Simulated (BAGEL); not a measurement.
**C6H7N (4-methylpyridine) at 3 levels**

Wanted: a comparison of 3 runs (HF/STO-3G, HF/3-21G, HF/6-31G*) of C6H7N (4-methylpyridine). 

The results are computed with BAGEL 1.2.2.

1 further run of the same task is left out (set aside as unsound or not needed). Runs told in other sessions of the task aren't counted.

### 1 The molecule

C6H7N has 14 atoms, charge 0, and is taken as a singlet. SMILES: `Cc1ccncc1`. The C6–H13 distance was set to 1.957 Å, away from the relaxed value. At this shape a bond of the SMILES string is far longer than usual.

Bond lengths: C1–C2 1.495 Å, C2–C3 1.390 Å, C3–C4 1.386 Å, C4–N5 1.328 Å, N5–C6 1.328 Å, C2–C7 1.390 Å, C6–C7 1.386 Å, C1–H8 1.091 Å, C1–H9 1.094 Å, C1–H10 1.091 Å, C3–H11 1.085 Å, C4–H12 1.087 Å, C7–H14 1.085 Å. Some angles: C1–C2–C3 121.6°, C1–C2–C7 121.6°, C3–C2–C7 116.7°, C2–C3–C4 119.5°, C3–C4–N5 123.8°, C4–N5–C6 116.7°, N5–C6–C7 123.8°, C2–C7–C6 119.5°, C2–C1–H8 111.4°, C2–C1–H9 110.4°.

### 2 A single-point energy at HF/STO-3G (density fitting with cc-pvqz-jkfit) (run 1)

Input file hf.json:

```json
{ "bagel" : [

{
  "title" : "molecule",
  "basis" : "sto-3g",
  "df_basis" : "cc-pvqz-jkfit",
  "angstrom" : "true",
  "geometry" : [
    { "atom" : "C", "xyz" : [       0.291870,      -2.065172,       1.514932 ] },
    { "atom" : "C", "xyz" : [      -0.099910,      -1.150662,       0.398572 ] },
    { "atom" : "C", "xyz" : [      -0.905680,      -1.582282,      -0.648468 ] },
    { "atom" : "C", "xyz" : [      -1.263820,      -0.689132,      -1.645498 ] },
    { "atom" : "N", "xyz" : [      -0.880010,       0.582298,      -1.672628 ] },
    { "atom" : "C", "xyz" : [      -0.107310,       0.993338,      -0.673428 ] },
    { "atom" : "C", "xyz" : [       0.304800,       0.178638,       0.368992 ] },
    { "atom" : "H", "xyz" : [       0.355970,      -3.100752,       1.176992 ] },
    { "atom" : "H", "xyz" : [      -0.450610,      -2.027452,       2.317972 ] },
    { "atom" : "H", "xyz" : [       1.253460,      -1.779642,       1.944472 ] },
    { "atom" : "H", "xyz" : [      -1.251930,      -2.609342,      -0.691568 ] },
    { "atom" : "H", "xyz" : [      -1.892380,      -1.017572,      -2.469208 ] },
    { "atom" : "H", "xyz" : [       0.455190,       2.866310,      -0.732270 ] },
    { "atom" : "H", "xyz" : [       0.940340,       0.579808,       1.151122 ] }
  ]
},

{ "title" : "hf" },

{ "title" : "print", "file" : "orbitals.molden", "orbitals" : "true" }

]}
```

Launch:

```
BAGEL_NUM_THREADS=1 BAGEL hf.json > hf.out
```

What it wrote:

```text
* using 1 threads per process

  ===============================================================
  ===============================================================

  *** Geometry ***

  { "atom" : "C", "xyz" : [      0.551554,     -3.902609,      2.862807 ] },
  { "atom" : "C", "xyz" : [     -0.188803,     -2.174436,      0.753192 ] },
  { "atom" : "C", "xyz" : [     -1.711487,     -2.990080,     -1.225427 ] },
  { "atom" : "C", "xyz" : [     -2.388274,     -1.302271,     -3.109541 ] },
  { "atom" : "N", "xyz" : [     -1.662978,      1.100384,     -3.160809 ] },
  { "atom" : "C", "xyz" : [     -0.202787,      1.877137,     -1.272594 ] },
  { "atom" : "C", "xyz" : [      0.575989,      0.337577,      0.697294 ] },
  { "atom" : "H", "xyz" : [      0.672686,     -5.859572,      2.224193 ] },
  { "atom" : "H", "xyz" : [     -0.851529,     -3.831329,      4.380332 ] },
  { "atom" : "H", "xyz" : [      2.368696,     -3.363036,      3.674520 ] },
  { "atom" : "H", "xyz" : [     -2.365805,     -4.930942,     -1.306874 ] },
  { "atom" : "H", "xyz" : [     -3.576080,     -1.922932,     -4.666127 ] },
  { "atom" : "H", "xyz" : [      0.860184,      5.416541,     -1.383790 ] },
  { "atom" : "H", "xyz" : [      1.776985,      1.095678,      2.175305 ] },

  Number of auxiliary basis functions:     1099

  Since a DF basis is specified, we compute 2- and 3-index integrals:
    o Being stored without compression. Storage requirement is 0.016 GB

  Number of basis functions:       42
  Number of electrons      :       50

    * METHOD: MOLECULE                             1.58

  *** RHF ***

  === Nuclear Repulsion ===
   270.3805191737

      * DIIS with orbital gradients will be used.

  === RHF iteration (sto-3g) ===
      0       -281.90299947          0.01221621           0.12
      1       -281.98829921          0.00586615           0.12
      2       -282.00462978          0.00138837           0.12
      3       -282.00607511          0.00043127           0.12
      4       -282.00621683          0.00017084           0.12
      5       -282.00625354          0.00008651           0.12
      6       -282.00626324          0.00003887           0.12
      7       -282.00626516          0.00001111           0.12
      8       -282.00626530          0.00000421           0.12
      9       -282.00626532          0.00000210           0.12
     10       -282.00626532          0.00000080           0.12
     11       -282.00626532          0.00000028           0.12
     12       -282.00626532          0.00000013           0.12
     13       -282.00626532          0.00000006           0.12
     14       -282.00626532          0.00000003           0.12
     15       -282.00626532          0.00000001           0.12
     16       -282.00626532          0.00000001           0.12
    * SCF iteration converged.

    * Permanent dipole moment:
           (   -0.189983,     0.742793,    -0.694320) a.u.

    * METHOD: HF                                   2.28

    * METHOD: PRINT                                0.01

  ===============================================================
```

Run time: 4.2 s. Hardware: 1 thread of Arm Neoverse V1, shared host; peak memory 0.14 GiB.

### 3 The energy at HF/3-21G (density fitting with cc-pvqz-jkfit) (run 2)

Input file calc.json:

```json
{ "bagel" : [

{
  "title" : "molecule",
  "basis" : "3-21g",
  "df_basis" : "cc-pvqz-jkfit",
  "angstrom" : true,
  "geometry" : [
    { "atom" : "C", "xyz" : [    0.291870,   -2.065172,    1.514932 ] },
    { "atom" : "C", "xyz" : [   -0.099910,   -1.150662,    0.398572 ] },
    { "atom" : "C", "xyz" : [   -0.905680,   -1.582282,   -0.648468 ] },
    { "atom" : "C", "xyz" : [   -1.263820,   -0.689132,   -1.645498 ] },
    { "atom" : "N", "xyz" : [   -0.880010,    0.582298,   -1.672628 ] },
    { "atom" : "C", "xyz" : [   -0.107310,    0.993338,   -0.673428 ] },
    { "atom" : "C", "xyz" : [    0.304800,    0.178638,    0.368992 ] },
    { "atom" : "H", "xyz" : [    0.355970,   -3.100752,    1.176992 ] },
    { "atom" : "H", "xyz" : [   -0.450610,   -2.027452,    2.317972 ] },
    { "atom" : "H", "xyz" : [    1.253460,   -1.779642,    1.944472 ] },
    { "atom" : "H", "xyz" : [   -1.251930,   -2.609342,   -0.691568 ] },
    { "atom" : "H", "xyz" : [   -1.892380,   -1.017572,   -2.469208 ] },
    { "atom" : "H", "xyz" : [    0.455190,    2.866310,   -0.732270 ] },
    { "atom" : "H", "xyz" : [    0.940340,    0.579808,    1.151122 ] }
  ]
},
{
  "title" : "hf"
},
{
  "title" : "print",
  "file" : "orbitals.molden",
  "orbitals" : true
}

]}
```

Launch:

```
BAGEL_NUM_THREADS=1 BAGEL calc.json > calc.out
```

What it wrote:

```text
* using 1 threads per process

  ===============================================================
  ===============================================================

  *** Geometry ***

  { "atom" : "C", "xyz" : [      0.551554,     -3.902609,      2.862807 ] },
  { "atom" : "C", "xyz" : [     -0.188803,     -2.174436,      0.753192 ] },
  { "atom" : "C", "xyz" : [     -1.711487,     -2.990080,     -1.225427 ] },
  { "atom" : "C", "xyz" : [     -2.388274,     -1.302271,     -3.109541 ] },
  { "atom" : "N", "xyz" : [     -1.662978,      1.100384,     -3.160809 ] },
  { "atom" : "C", "xyz" : [     -0.202787,      1.877137,     -1.272594 ] },
  { "atom" : "C", "xyz" : [      0.575989,      0.337577,      0.697294 ] },
  { "atom" : "H", "xyz" : [      0.672686,     -5.859572,      2.224193 ] },
  { "atom" : "H", "xyz" : [     -0.851529,     -3.831329,      4.380332 ] },
  { "atom" : "H", "xyz" : [      2.368696,     -3.363036,      3.674520 ] },
  { "atom" : "H", "xyz" : [     -2.365805,     -4.930942,     -1.306874 ] },
  { "atom" : "H", "xyz" : [     -3.576080,     -1.922932,     -4.666127 ] },
  { "atom" : "H", "xyz" : [      0.860184,      5.416541,     -1.383790 ] },
  { "atom" : "H", "xyz" : [      1.776985,      1.095678,      2.175305 ] },

  Number of auxiliary basis functions:     1099

  Since a DF basis is specified, we compute 2- and 3-index integrals:
    o Being stored without compression. Storage requirement is 0.052 GB

  Number of basis functions:       77
  Number of electrons      :       50

    * METHOD: MOLECULE                             1.58

  *** RHF ***

  === Nuclear Repulsion ===
   270.3805191737

      * DIIS with orbital gradients will be used.

  === RHF iteration (3-21g) ===
      0       -283.84691909          0.01484551           0.23
      1       -283.95781951          0.00662401           0.23
      2       -283.97631851          0.00239822           0.23
      3       -283.97955551          0.00061658           0.23
      4       -283.97983467          0.00020933           0.23
      5       -283.97990022          0.00010114           0.23
      6       -283.97991539          0.00005728           0.23
      7       -283.97992099          0.00001865           0.23
      8       -283.97992153          0.00000804           0.23
      9       -283.97992158          0.00000382           0.23
     10       -283.97992159          0.00000158           0.23
     11       -283.97992159          0.00000062           0.23
     12       -283.97992160          0.00000023           0.24
     13       -283.97992160          0.00000011           0.24
     14       -283.97992160          0.00000005           0.24
     15       -283.97992160          0.00000003           0.23
     16       -283.97992160          0.00000002           0.23
     17       -283.97992160          0.00000001           0.23
    * SCF iteration converged.

    * Permanent dipole moment:
           (   -0.162521,     1.191117,    -0.887685) a.u.

    * METHOD: HF                                   4.62

    * METHOD: PRINT                                0.01

  ===============================================================
```

Wall time 6.6 s (1 thread of Arm Neoverse V1, shared host); peak memory 0.23 GiB.

### 4 A single-point energy at HF/6-31G(d) (density fitting with cc-pvqz-jkfit, spherical functions) (run 3)

Input file hf.json:

```json
{ "bagel": [

{
  "title": "molecule",
  "basis": "6-31gs.json",
  "df_basis": "cc-pvqz-jkfit",
  "angstrom": true,
  "geometry": [
    { "atom": "C", "xyz": [    0.291870,   -2.065172,    1.514932 ] },
    { "atom": "C", "xyz": [   -0.099910,   -1.150662,    0.398572 ] },
    { "atom": "C", "xyz": [   -0.905680,   -1.582282,   -0.648468 ] },
    { "atom": "C", "xyz": [   -1.263820,   -0.689132,   -1.645498 ] },
    { "atom": "N", "xyz": [   -0.880010,    0.582298,   -1.672628 ] },
    { "atom": "C", "xyz": [   -0.107310,    0.993338,   -0.673428 ] },
    { "atom": "C", "xyz": [    0.304800,    0.178638,    0.368992 ] },
    { "atom": "H", "xyz": [    0.355970,   -3.100752,    1.176992 ] },
    { "atom": "H", "xyz": [   -0.450610,   -2.027452,    2.317972 ] },
    { "atom": "H", "xyz": [    1.253460,   -1.779642,    1.944472 ] },
    { "atom": "H", "xyz": [   -1.251930,   -2.609342,   -0.691568 ] },
    { "atom": "H", "xyz": [   -1.892380,   -1.017572,   -2.469208 ] },
    { "atom": "H", "xyz": [    0.455190,    2.866310,   -0.732270 ] },
    { "atom": "H", "xyz": [    0.940340,    0.579808,    1.151122 ] }
  ]
},
{
  "title": "hf"
},
{
  "title": "print",
  "file": "orbitals.molden",
  "orbitals": true
}

]}
```

The basis set 6-31G* is read from a file made from the Basis Set Exchange's data (not shown).

Launch:

```
BAGEL_NUM_THREADS=1 BAGEL hf.json > hf.out
```

What it wrote:

```text
* using 1 threads per process

  ===============================================================
  ===============================================================

  *** Geometry ***

  { "atom" : "C", "xyz" : [      0.551554,     -3.902609,      2.862807 ] },
  { "atom" : "C", "xyz" : [     -0.188803,     -2.174436,      0.753192 ] },
  { "atom" : "C", "xyz" : [     -1.711487,     -2.990080,     -1.225427 ] },
  { "atom" : "C", "xyz" : [     -2.388274,     -1.302271,     -3.109541 ] },
  { "atom" : "N", "xyz" : [     -1.662978,      1.100384,     -3.160809 ] },
  { "atom" : "C", "xyz" : [     -0.202787,      1.877137,     -1.272594 ] },
  { "atom" : "C", "xyz" : [      0.575989,      0.337577,      0.697294 ] },
  { "atom" : "H", "xyz" : [      0.672686,     -5.859572,      2.224193 ] },
  { "atom" : "H", "xyz" : [     -0.851529,     -3.831329,      4.380332 ] },
  { "atom" : "H", "xyz" : [      2.368696,     -3.363036,      3.674520 ] },
  { "atom" : "H", "xyz" : [     -2.365805,     -4.930942,     -1.306874 ] },
  { "atom" : "H", "xyz" : [     -3.576080,     -1.922932,     -4.666127 ] },
  { "atom" : "H", "xyz" : [      0.860184,      5.416541,     -1.383790 ] },
  { "atom" : "H", "xyz" : [      1.776985,      1.095678,      2.175305 ] },

  Number of auxiliary basis functions:     1099

  Since a DF basis is specified, we compute 2- and 3-index integrals:
    o Being stored without compression. Storage requirement is 0.110 GB

  Number of basis functions:      112
  Number of electrons      :       50

    * METHOD: MOLECULE                             1.84

  *** RHF ***

  === Nuclear Repulsion ===
   270.3805191737

      * DIIS with orbital gradients will be used.

  === RHF iteration (6-31gs.json) ===
      0       -285.36446078          0.01368664           0.36
      1       -285.52836646          0.00763684           0.35
      2       -285.57462331          0.00218756           0.35
      3       -285.57950583          0.00073429           0.35
      4       -285.58004610          0.00016482           0.35
      5       -285.58011502          0.00008650           0.35
      6       -285.58013470          0.00005028           0.35
      7       -285.58014438          0.00001799           0.35
      8       -285.58014542          0.00000935           0.35
      9       -285.58014560          0.00000454           0.36
     10       -285.58014563          0.00000210           0.36
     11       -285.58014564          0.00000075           0.35
     12       -285.58014564          0.00000035           0.35
     13       -285.58014564          0.00000016           0.36
     14       -285.58014564          0.00000009           0.35
     15       -285.58014564          0.00000006           0.35
     16       -285.58014564          0.00000003           0.35
     17       -285.58014564          0.00000002           0.35
     18       -285.58014564          0.00000001           0.35
    * SCF iteration converged.

    * Permanent dipole moment:
           (   -0.119121,     1.240124,    -0.834108) a.u.

    * METHOD: HF                                   7.38

    * METHOD: PRINT                                0.03

  ===============================================================
```

It took 9.6 s on 1 thread of Arm Neoverse V1, shared host; peak memory 0.35 GiB.

### 5 The series

```
run                                                                level  energy (Eh)  dipole moment (D)  HOMO energy (eV)  LUMO energy (eV)  wall time
  1                       HF/STO-3G (density fitting with cc-pvqz-jkfit)  -282.006265               2.63             -7.63              5.48      4.2 s
  2                        HF/3-21G (density fitting with cc-pvqz-jkfit)  -283.979922               3.80             -9.82              2.58      6.6 s
  3  HF/6-31G* (density fitting with cc-pvqz-jkfit, spherical functions)  -285.580146               3.81             -9.66              2.41      9.6 s
```

### 6 Summary of results

| quantity | value |
| --- | --- |
| run 3: total energy | -285.58015 Eh |
| run 3: dipole moment | 3.81 D |
| run 3: HOMO energy | -9.66 eV |
| run 3: LUMO energy | 2.41 eV |
| run 3: HOMO–LUMO gap | 12.07 eV |

The dipole moment (its size) runs from 2.63 D (HF/STO-3G) to 3.81 D (HF/6-31G*). The HOMO–LUMO gap runs from 12.07 eV (HF/6-31G*) to 13.11 eV (HF/STO-3G). In run 1 the basis is minimal, so the values are rough. In all runs a closed-shell determinant meets a far-stretched bond; if it breaks into open shells, such a determinant describes it badly, and no broken-symmetry solution was shown. All runs together took 20 s, the longest 9.6 s.
